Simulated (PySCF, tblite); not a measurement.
# C₄H₁₀GeO: geometry, infrared bands and NMR shifts

Aim: predict the infrared bands and NMR shifts of C₄H₁₀GeO (`CO/C=[CH]\[GeH2][CH3]`).

The runs use tblite 0.8.0 and PySCF 2.14.0, with density-fitted response routines of our own; the level of theory stands in each step. All values are computed, except where a source is named. Atoms count from 0, in the outputs and in this text.

## 1. Starting geometry

16 atoms, charge 0, multiplicity 1; geometry from: force field or distance geometry start.

Bonds of the start (Å): C0–O1 1.43, O1–C2 1.38, C2–C3 1.34, C3–Ge4 1.94, Ge4–C5 1.95, C0–H6 1.10, C0–H7 1.11, C0–H8 1.11, C2–H9 1.08, C3–H10 1.07, Ge4–H11 1.55, Ge4–H12 1.55, C5–H13 1.11, C5–H14 1.10, C5–H15 1.12.

## 2. Geometry optimisation with GFN2-xTB

Job settings and geometry (Å):

```
{"job": {"kind": "relax", "xc": "GFN2-xTB", "basis": "xTB"}, "charge": 0, "multiplicity": 1}
C      2.380500    -1.191100    -0.238100
O      1.210700    -0.415900     0.053600
C      1.030200     0.844700    -0.479500
C     -0.070100     1.562900    -0.206600
Ge    -1.443800     0.884000     0.979600
C     -2.223900    -0.728400     0.210300
H      2.318100    -2.153000     0.298200
H      3.290100    -0.639500     0.092200
H      2.428100    -1.388700    -1.327900
H      1.760600     1.269400    -1.144200
H     -0.198400     2.537700    -0.631800
H     -2.553200     1.955800     1.132000
H     -0.834400     0.564600     2.368400
H     -2.632800    -0.500400    -0.791600
H     -1.438900    -1.498800     0.120100
H     -3.030400    -1.094300     0.889200
```

The run is started by

```
> OMP_NUM_THREADS=1 python probes_run.py task.json out
```

The driver reads the jobs from task.json and runs them one after another.

The log of the run:

```text
step      E/eV     max force
  0    -533.23748    0.935
  1    -533.30294    0.686
  2    -533.35455    0.630
  3    -533.38030    0.428
  4    -533.40577    0.289
  5    -533.41501    0.352
  6    -533.42986    0.398
  7    -533.43829    0.239
  8    -533.44447    0.170
  9    -533.44757    0.156
 10    -533.44987    0.142
 11    -533.45229    0.148
 12    -533.45478    0.186
 13    -533.45646    0.135
 14    -533.45732    0.073
 15    -533.45787    0.077
 16    -533.45848    0.084
 17    -533.45913    0.100
 18    -533.45965    0.066
 19    -533.46001    0.048
 20    -533.46033    0.047
 21    -533.46069    0.073
 22    -533.46103    0.073
 23    -533.46130    0.043
 24    -533.46154    0.039
 25    -533.46183    0.048
 26    -533.46224    0.074
 27    -533.46271    0.081
 28    -533.46316    0.060
 29    -533.46355    0.052
 30    -533.46391    0.050
 31    -533.46428    0.054
 32    -533.46460    0.042
 33    -533.46484    0.034
 34    -533.46502    0.030
 35    -533.46517    0.027
 36    -533.46530    0.023
 37    -533.46541    0.021
 38    -533.46549    0.025
 39    -533.46556    0.026
 40    -533.46561    0.016
 41    -533.46566    0.015
 42    -533.46570    0.016
 43    -533.46575    0.025
 44    -533.46579    0.023
 45    -533.46584    0.018
 46    -533.46589    0.019
 47    -533.46594    0.018
 48    -533.46600    0.024
 49    -533.46605    0.018
 50    -533.46608    0.016
 51    -533.46611    0.017
 52    -533.46615    0.022
 53    -533.46622    0.032
 54    -533.46632    0.035
 55    -533.46641    0.022
 56    -533.46646    0.014
 57    -533.46650    0.015
 58    -533.46654    0.017
 59    -533.46659    0.022
 60    -533.46664    0.018
 61    -533.46667    0.010
```

Step by step: (not every step is listed)

```
step  energy from step 0 (eV)  largest force (eV/Å)
   0                   0.0000                0.9355
   1                  -0.0655                0.6858
   2                  -0.1171                0.6296
   3                  -0.1428                0.4281
   4                  -0.1683                0.2885
   5                  -0.1775                0.3522
   6                  -0.1924                0.3978
   7                  -0.2008                0.2388
   8                  -0.2070                0.1700
  12                  -0.2173                0.1864
  16                  -0.2210                0.0839
  20                  -0.2228                0.0471
  24                  -0.2241                0.0389
  28                  -0.2257                0.0602
  32                  -0.2271                0.0421
  36                  -0.2278                0.0235
  40                  -0.2281                0.0163
  44                  -0.2283                0.0235
  48                  -0.2285                0.0239
  52                  -0.2287                0.0217
  56                  -0.2290                0.0136
  57                  -0.2290                0.0147
  58                  -0.2291                0.0171
  59                  -0.2291                0.0220
  60                  -0.2292                0.0179
  61                  -0.2292                0.0103
```

Close pairs (by a distance rule), those that changed most:

| bond | before (Å) | after (Å) | change (Å) |
| --- | --- | --- | --- |
| Ge4–H12 | 1.550 | 1.502 | -0.048 |
| Ge4–H11 | 1.550 | 1.509 | -0.041 |
| C5–H15 | 1.116 | 1.086 | -0.030 |
| C0–O1 | 1.433 | 1.404 | -0.029 |
| O1–C2 | 1.381 | 1.361 | -0.020 |
| Ge4–C5 | 1.949 | 1.969 | +0.019 |
| C5–H13 | 1.106 | 1.087 | -0.019 |
| C0–H7 | 1.114 | 1.096 | -0.018 |

The next job starts from the end point, and lists it.

## 3. Infrared spectrum with GFN2-xTB

Job settings and geometry (Å):

```
{"job": {"kind": "ir", "xc": "GFN2-xTB", "basis": "xTB"}, "charge": 0, "multiplicity": 1}
C      2.279715    -1.107326    -0.198634
O      1.128002    -0.356466     0.088268
C      1.030618     0.865598    -0.502127
C     -0.036597     1.606339    -0.241571
Ge    -1.358161     0.835122     0.959396
C     -2.214833    -0.766417     0.199426
H      2.183925    -2.043957     0.347918
H      3.187074    -0.589791     0.131534
H      2.359672    -1.319982    -1.270775
H      1.847371     1.153352    -1.158397
H     -0.138902     2.573997    -0.701454
H     -2.408376     1.881493     1.240928
H     -0.723725     0.506742     2.280518
H     -2.652046    -0.540494    -0.769442
H     -1.486353    -1.559972     0.067636
H     -3.004981    -1.129291     0.850613
```

The log of the run:

```text
mode    cm-1     km/mol
  1      47.8      1.34
  2      69.4      1.42
  3      93.5      0.57
  4     117.3      0.06
  5     139.0      1.53
  6     163.9      1.97
  7     317.7      4.35
  8     350.7     20.67
  9     417.4     44.28
 10     540.9     19.71
 11     580.2     13.02
 12     596.3     57.29
 13     664.1    142.49
 14     709.4     53.94
 15     736.4     33.90
 16     805.1    248.02
 17     826.2     67.33
 18     848.6    144.15
 19     875.5      1.24
 20     967.9     57.55
 21    1112.4     86.62
 22    1129.7      1.71
 23    1140.2     69.42
 24    1224.3     88.55
 25    1295.3     21.43
 26    1324.2      2.44
 27    1408.8      0.02
 28    1464.8      0.18
 29    1465.5      0.06
 30    1470.8      5.55
 31    1479.0      7.53
 32    1656.7    188.78
 33    1936.6    360.98
 34    2003.2    493.41
 35    2922.9     41.88
 36    2939.8     48.45
 37    2988.3     80.11
 38    3017.9     30.88
 39    3022.1     23.92
 40    3031.7     14.64
 41    3036.3     23.79
 42    3097.9     34.57
```

Which atoms move in the most intense modes:

| cm⁻¹ | km/mol | atoms |
| --- | --- | --- |
| 664 | 142.5 | H12 45 %, H11 24 % |
| 805 | 248.0 | H15 35 %, H13 15 %, C5 14 %, H12 13 % |
| 849 | 144.2 | H11 46 %, H12 45 % |
| 1112 | 86.6 | H10 41 %, O1 21 %, C0 13 %, H6 11 % |
| 1224 | 88.5 | O1 28 %, C2 19 %, H9 14 %, H10 12 % |
| 1657 | 188.8 | C2 54 %, C3 42 % |
| 1937 | 361.0 | H11 77 %, H12 22 % |
| 2003 | 493.4 | H12 77 %, H11 21 % |

## 4. Shielding tensors: PBE0/pcSseg-1

Same as in step 3 but for these lines:

```diff
@@ -1,2 +1,2 @@
-{"job": {"kind": "ir", "xc": "GFN2-xTB", "basis": "xTB"}, "charge": 0, "multiplicity": 1}
+{"job": {"kind": "nmr", "xc": "PBE0", "basis": "pcSseg-1"}, "charge": 0, "multiplicity": 1}
 C      2.279715    -1.107326    -0.198634
```

Method: GIAO PBE0/pcSseg-1 NMR shielding, non-relativistic, gas phase.

The log of the run:

```text
coarse grid: 58040 points
cycle   1  E = -2309.7391435822  dE = -1.167e-01  |g| = 1.010e+00  |ddm| = 3.532e+00
cycle   2  E = -2309.6751044052  dE =  6.404e-02  |g| = 1.120e+00  |ddm| = 1.260e+00
cycle   3  E = -2309.8438319577  dE = -1.687e-01  |g| = 1.445e-01  |ddm| = 8.063e-01
cycle   4  E = -2309.8470146568  dE = -3.183e-03  |g| = 6.284e-02  |ddm| = 1.148e-01
cycle   5  E = -2309.8475596011  dE = -5.449e-04  |g| = 9.382e-03  |ddm| = 4.375e-02
cycle   6  E = -2309.8475742679  dE = -1.467e-05  |g| = 4.928e-03  |ddm| = 1.109e-02
cycle   7  E = -2309.8475801449  dE = -5.877e-06  |g| = 8.997e-04  |ddm| = 4.722e-03
final grid: 122800 points
cycle   8  E = -2309.8475769443  dE =  2.512e-07  |g| = 1.409e-03  |ddm| = 2.381e-03
cycle   9  E = -2309.8475758453  dE =  1.099e-06  |g| = 2.546e-03  |ddm| = 3.168e-03
cycle  10  E = -2309.8475774343  dE = -1.589e-06  |g| = 1.772e-04  |ddm| = 2.065e-03
cycle  11  E = -2309.8475774414  dE = -7.043e-09  |g| = 2.910e-05  |ddm| = 1.588e-04
cycle  12  E = -2309.8475774415  dE = -1.351e-10  |g| = 5.710e-06  |ddm| = 1.962e-05
converged SCF energy = -2309.8475774415

GIAO shielding tensors (ppm)
atom      isotropic    diamagn.    paramagn.     s11        s22        s33       span
  0 C      128.134     242.567    -114.433     97.287    102.390    184.723     87.436
  1 O      223.903     403.056    -179.153    116.986    269.743    284.980    167.994
  2 C       22.569     253.803    -231.234    -88.170     68.417     87.460    175.630
  3 C       82.881     261.829    -178.948    -22.592    106.774    164.463    187.056
  4 Ge    1508.476    2754.195   -1245.719   1413.612   1508.414   1603.402    189.790
  5 C      192.182     250.939     -58.758    184.423    194.527    197.595     13.172
  6 H       27.761      28.993      -1.233     23.653     25.981     33.649      9.996
  7 H       27.978      27.926       0.052     24.202     25.508     34.223     10.021
  8 H       27.988      28.915      -0.926     24.248     25.626     34.091      9.843
  9 H       24.886      31.346      -6.460     22.532     24.296     27.831      5.298
 10 H       26.680      32.330      -5.650     24.544     27.145     28.352      3.807
 11 H       27.893      29.147      -1.254     21.143     22.686     39.848     18.705
 12 H       27.451      29.717      -2.266     21.197     22.605     38.551     17.353
 13 H       31.570      30.469       1.101     26.799     28.483     39.427     12.627
 14 H       31.049      32.692      -1.643     24.852     30.124     38.171     13.319
 15 H       31.648      28.795       2.853     26.405     28.010     40.531     14.126
```

It took 75 s on 1 thread of Intel Xeon at 2.50GHz, shared host; peak memory 0.95 GiB.

Shifts follow as δ = σ(reference) − σ, with reference shieldings (ppm) from runs at the same level and on the same kind of geometry: 1H TMS 31.72, 13C TMS 186.9, 17O H2O 336.1, 73Ge GeMe4 1331. The references are single molecules in the gas phase, so shifts against H2O, NH3, PH3, H3PO4 or CFCl3 are not on the usual liquid scales and can be off by tens of ppm. Atoms listed in one row are averaged.

```
        atoms                                                  environment  σ (ppm)  δ (ppm)
           C2                                 alkene carbon bearing oxygen     22.6    164.4
           C3                β carbon of an enol-ether or enamine type C=C     82.9    104.0
           C0                                    methyl carbon bonded to O    128.1     58.8
           C5                                   methyl carbon bonded to Ge    192.2     -5.3
           H9                  hydrogen on an alkene carbon bearing oxygen    24.89     6.83
          H10  hydrogen on a β carbon of an enol-ether or enamine type C=C    26.68     5.04
     H11, H12                        hydrogen on a germanium bonded to 2 C    27.67     4.05
   H6, H7, H8                      hydrogen on a methyl carbon bonded to O    27.91     3.81
H13, H14, H15                     hydrogen on a methyl carbon bonded to Ge    31.42     0.29
           O1                                                 ether oxygen    223.9    112.2
          Ge4                                 germanium bonded to 2 C, 2 H     1508     -178
```

The run also stored atomic charges by several schemes (e):

| atoms | Mulliken | IAO | Hirshfeld | ESP fit |
| --- | --- | --- | --- | --- |
| C0 | -0.03 | -0.21 | -0.03 | -0.30 |
| O1 | -0.48 | -0.33 | -0.09 | -0.09 |
| C2 | 0.20 | 0.06 | 0.02 | 0.10 |
| C3 | -0.53 | -0.47 | -0.18 | -0.64 |
| Ge4 | 0.50 | 0.65 | 0.32 | 0.68 |
| C5 | -0.55 | -0.68 | -0.21 | -0.62 |

Mayer bond orders: C0–O1 0.90, O1–C2 1.00, C2–C3 1.79, C3–Ge4 0.88, Ge4–C5 0.99.

## 5. Summary of results

| quantity | value |
| --- | --- |
| strongest single infrared mode (GFN2-xTB) | 2003 cm⁻¹, 493 km/mol |
| zero-point energy (GFN2-xTB) | 77.2 kcal/mol |
| 13C shifts against TMS (PBE0/pcSseg-1) | 164.4, 104.0, 58.8, -5.3 ppm |
| 1H shifts against TMS (PBE0/pcSseg-1, means over atoms taken as alike) | 6.83, 5.04, 4.05, 3.81, 0.29 ppm |
| 17O shifts against H2O (PBE0/pcSseg-1) | 112.2 ppm |
| 73Ge shifts against GeMe4 (PBE0/pcSseg-1) | -178 ppm |

**Reading.** Over 61 steps the energy fell by 0.229 eV; of the close pairs, Ge4–H12 changed most, 1.550 to 1.502 Å. All 42 modes are real, so the xTB geometry is a minimum. The strongest single mode, at 2003 cm⁻¹, moves mainly H12. Unscaled tight-binding wavenumbers are off by several per cent, some by more. Its intensities can rank the bands wrongly. The most deshielded carbon is C2 (alkene carbon bearing oxygen), at 164.4 ppm: an sp2 carbon further deshielded by the attached heteroatom. The most deshielded hydrogen is H9 (hydrogen on an alkene carbon bearing oxygen), at 6.83 ppm: attached to an sp2 carbon and in the plane of the double bond. Spin-orbit coupling is left out, which matters for shieldings and couplings at and beside the heavy atoms.
